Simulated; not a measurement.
# Ge3PS4: one candidate structure, part 3 of 3

Aim: relax Ge3PS4 from this start, Tl3VS4 type (I-43m, No. 217), and see where it ends.

DFT PBE, scalar-relativistic, plane waves, PAW.

**4. Changing settings: scf.algorithm direct_min**

File input.yaml:

```yaml
crystal:
  lattice:
    - [-3.463829225, 3.463829225, 3.463829225]
    - [3.463829225, -3.463829225, 3.463829225]
    - [3.463829225, 3.463829225, -3.463829225]
  atoms:
    - { symbol: Ge, position: [0.0, 0.5, 0.5] }
    - { symbol: Ge, position: [0.5, 0.0, 0.5] }
    - { symbol: Ge, position: [0.5, 0.5, 0.0] }
    - { symbol: P, position: [0.0, 0.0, 0.0] }
    - { symbol: S, position: [0.3458398094, 0.3458398094, 0.3458398094] }
    - { symbol: S, position: [0.6541601906, 0.0, 0.0] }
    - { symbol: S, position: [0.0, 0.0, 0.6541601906] }
    - { symbol: S, position: [0.0, 0.6541601906, 0.0] }
basis:
  ecutwfc: 420
kpoints:
  mp_grid: { grid: [8, 8, 8] }
hamiltonian:
  xc: pbe
scf:
  occupations: { method: gaussian, width: 0.1 }
  algorithm: direct_min
output:
  forces: true
  eigenvalues: true
  stress: true
```

On the command line:

```bash
$ dft run input.yaml --threads 1 --pin off --max-ram 2560MiB --backend cpu --events-out ev --progress --plain --runs-dir out
```

Log, shortened:

```text
Warning: RAYON_NUM_THREADS=1 ignored (pool sized by the plan → 1); use --threads N
[...]
Pseudopotentials: kind: paw
Pseudopotential: Ge, paw, valence charge 14, recommended cutoff 420 eV (normal), Ge.paw
Pseudopotential: P, paw, valence charge 5, recommended cutoff 420 eV (normal), P.paw
Pseudopotential: S, paw, valence charge 6, recommended cutoff 420 eV (normal), S.paw
Functional definition: PBE
[...]
Crystal: 8 atoms, lattice volume = 166.238 Å³
[...]
  atom   5  S     -0.00107566    -0.00107566    -0.00107566
  atom   6  S     -0.00107566     0.00107566     0.00107566
  atom   7  S      0.00107566     0.00107566    -0.00107566
  atom   8  S      0.00107566    -0.00107566     0.00107566
[...]
--- Stress (GPa, compression-positive) ---
       -0.019622      -0.000000      -0.000000
        0.000000      -0.019622      -0.000000
       -0.000000      -0.000000      -0.019622
  P = ⅓ Tr σ = -0.0196 GPa (-0.196 kbar)
--- Band table (eV; the first three rows and the last of 29) ---
[...]
```

Wall time 43 s (1 thread of Intel Xeon Platinum 8488C (Sapphire Rapids), shared host); peak memory 0.7 GiB.

```tsv
run	ending	energy change	pressure (GPa)	gap (eV)	force (eV/Å)	cycles	time
step 3	converged	0	0.0	0.00	0.00	-	80 s
variant	converged	0.0 meV/atom	0.0	0.00	0.00	6	43 s
```

With the changed solver the energy agrees within 0.5 meV/atom.

**5. Second relaxation**

File input.yaml:

```yaml
crystal:
  lattice:
    - [-3.463829225, 3.463829225, 3.463829225]
    - [3.463829225, -3.463829225, 3.463829225]
    - [3.463829225, 3.463829225, -3.463829225]
  atoms:
    - { symbol: Ge, position: [0.0, 0.5, 0.5] }
    - { symbol: Ge, position: [0.5, 0.0, 0.5] }
    - { symbol: Ge, position: [0.5, 0.5, 0.0] }
    - { symbol: P, position: [0.0, 0.0, 0.0] }
    - { symbol: S, position: [0.3458398094, 0.3458398094, 0.3458398094] }
    - { symbol: S, position: [0.6541601906, 0.0, 0.0] }
    - { symbol: S, position: [0.0, 0.0, 0.6541601906] }
    - { symbol: S, position: [0.0, 0.6541601906, 0.0] }
basis:
  ecutwfc: 420
kpoints:
  mp_grid: { grid: [8, 8, 8] }
hamiltonian:
  xc: pbe
scf:
  occupations: { method: gaussian, width: 0.1 }
output:
  forces: true
  stress: true
  eigenvalues: true
relax:
  adjacent_minimum: "off"
  f_tol: 0.01
  max_steps: 80
  cell: { stress_tol: 0.05 }
```

On the command line:

```bash
$ dft run input.yaml --threads 1 --pin off --max-ram 2560MiB --backend cpu --events-out ev --progress --plain --runs-dir out
```

Log, shortened:

```text
Warning: RAYON_NUM_THREADS=1 ignored (pool sized by the plan → 1); use --threads N
[...]
[... 5 set-up lines as earlier in the session ...]
[...]
Crystal: 8 atoms, lattice volume = 166.238 Å³
[...]
    - [3.463829225, -3.463829225, 3.463829225]
    - [3.463829225, 3.463829225, -3.463829225]
  atoms:
    - { symbol: Ge, position: [0.0, 0.5, 0.5] }
    - { symbol: Ge, position: [0.5, 0.0, 0.5] }
    - { symbol: Ge, position: [0.5, 0.5, 0.0] }
    - { symbol: P, position: [0.0, 0.0, 0.0] }
    - { symbol: S, position: [0.3458398093999999, 0.3458398093999999, 0.3458398093999999] }
    - { symbol: S, position: [0.6541601905999999, 0.0, 0.0] }
    - { symbol: S, position: [0.0, 0.0, 0.6541601905999999] }
    - { symbol: S, position: [0.0, 0.6541601905999999, 0.0] }
```

It took 37 s on 1 thread of Intel Xeon Platinum 8488C (Sapphire Rapids), shared host; peak memory 0.52 GiB.

The steps of the relaxation:

```csv
step,E - E(step 1) (eV/cell),largest force component (eV/Å),pressure (GPa),volume (Å³)
1,0.0000,0.0011,-0.02,166.24
2,0.0000,0.0011,-0.02,166.24
```

Step 1 is the start. Step 2 repeats the geometry before it on a plane-wave basis chosen anew for that cell, so its energy need not be comparable with the rows above.

Lengths and angles in the start's conventional setting:

|  | before | after | change |
| --- | --- | --- | --- |
| a (Å) | 6.928 | 6.928 | 0.0 % |
| b (Å) | 6.928 | 6.928 | 0.0 % |
| c (Å) | 6.928 | 6.928 | 0.0 % |
| volume (Å³/atom) | 20.78 | 20.78 | 0.0 % |
| shortest distance (Å) | 2.075 | 2.075 | 0.0 % |
| space group (0.01 Å) | I-43m | I-43m | same |

The run keeps the 24 symmetry operations of the start, so it could not have lowered the symmetry.

**6. Changed: preconditioner none**

input.yaml: that of step 5 with these lines changed.

```diff
@@ -22,10 +22,6 @@
   occupations: { method: gaussian, width: 0.1 }
+  mixing: { preconditioner: none }
 output:
   forces: true
+  eigenvalues: true
   stress: true
-  eigenvalues: true
-relax:
-  adjacent_minimum: "off"
-  f_tol: 0.01
-  max_steps: 80
-  cell: { stress_tol: 0.05 }
```

On the command line:

```bash
$ dft run input.yaml --threads 1 --pin off --max-ram 2560MiB --backend cpu --events-out ev --progress --plain --runs-dir out
```

Log, shortened:

```text
Warning: RAYON_NUM_THREADS=1 ignored (pool sized by the plan → 1); use --threads N
[...]
[... 5 set-up lines as earlier in the session ...]
[...]
Crystal: 8 atoms, lattice volume = 166.238 Å³
[...]
  atom   5  S     -0.00108569    -0.00108569    -0.00108569
  atom   6  S     -0.00108569     0.00108569     0.00108569
  atom   7  S      0.00108569     0.00108569    -0.00108569
  atom   8  S      0.00108569    -0.00108569     0.00108569
[...]
--- Stress (GPa, compression-positive) ---
       -0.019672       0.000000      -0.000000
        0.000000      -0.019672      -0.000000
       -0.000000      -0.000000      -0.019672
  P = ⅓ Tr σ = -0.0197 GPa (-0.197 kbar)
--- Band table (eV; the first three rows and the last of 29) ---
[...]
```

Wall time 14 s (1 thread of Intel Xeon Platinum 8488C (Sapphire Rapids), shared host); peak memory 0.49 GiB.

```tsv
run	ending	energy change	pressure (GPa)	gap (eV)	force (eV/Å)	cycles	time
step 5	converged	0	0.0	0.00	0.00	-	37 s
variant	converged	0.0 meV/atom	0.0	0.00	0.00	7	14 s
```

Same state: the changed mixing leaves the energy within 0.5 meV/atom.

**7. Results**

What follows sums up all 3 parts. Changes of volume or cell count from the first structure of part 1.

Formation energies count from the elements, computed with the same settings in runs not shown here.

```
                          quantity                                                                      value
               cell (conventional)  a = 6.928 Å, b = 6.928 Å, c = 6.928 Å, α = 90.00°, β = 90.00°, γ = 90.00°
                       space group                                                            I-43m (No. 217)
                            volume                                                              20.78 Å³/atom
                   gap on the mesh                                                               none (metal)
formation energy from the elements                                                             +0.173 eV/atom
```

What this shows: The space group stayed I-43m, and from the first guess the volume went from 22.67 to 20.78 Å³/atom. The formation energy of +0.17 eV/atom is positive, so the elements lie lower than this structure; another structure of the compound can lie lower. The final runs have no spin polarisation, so a magnetic state may lie lower.
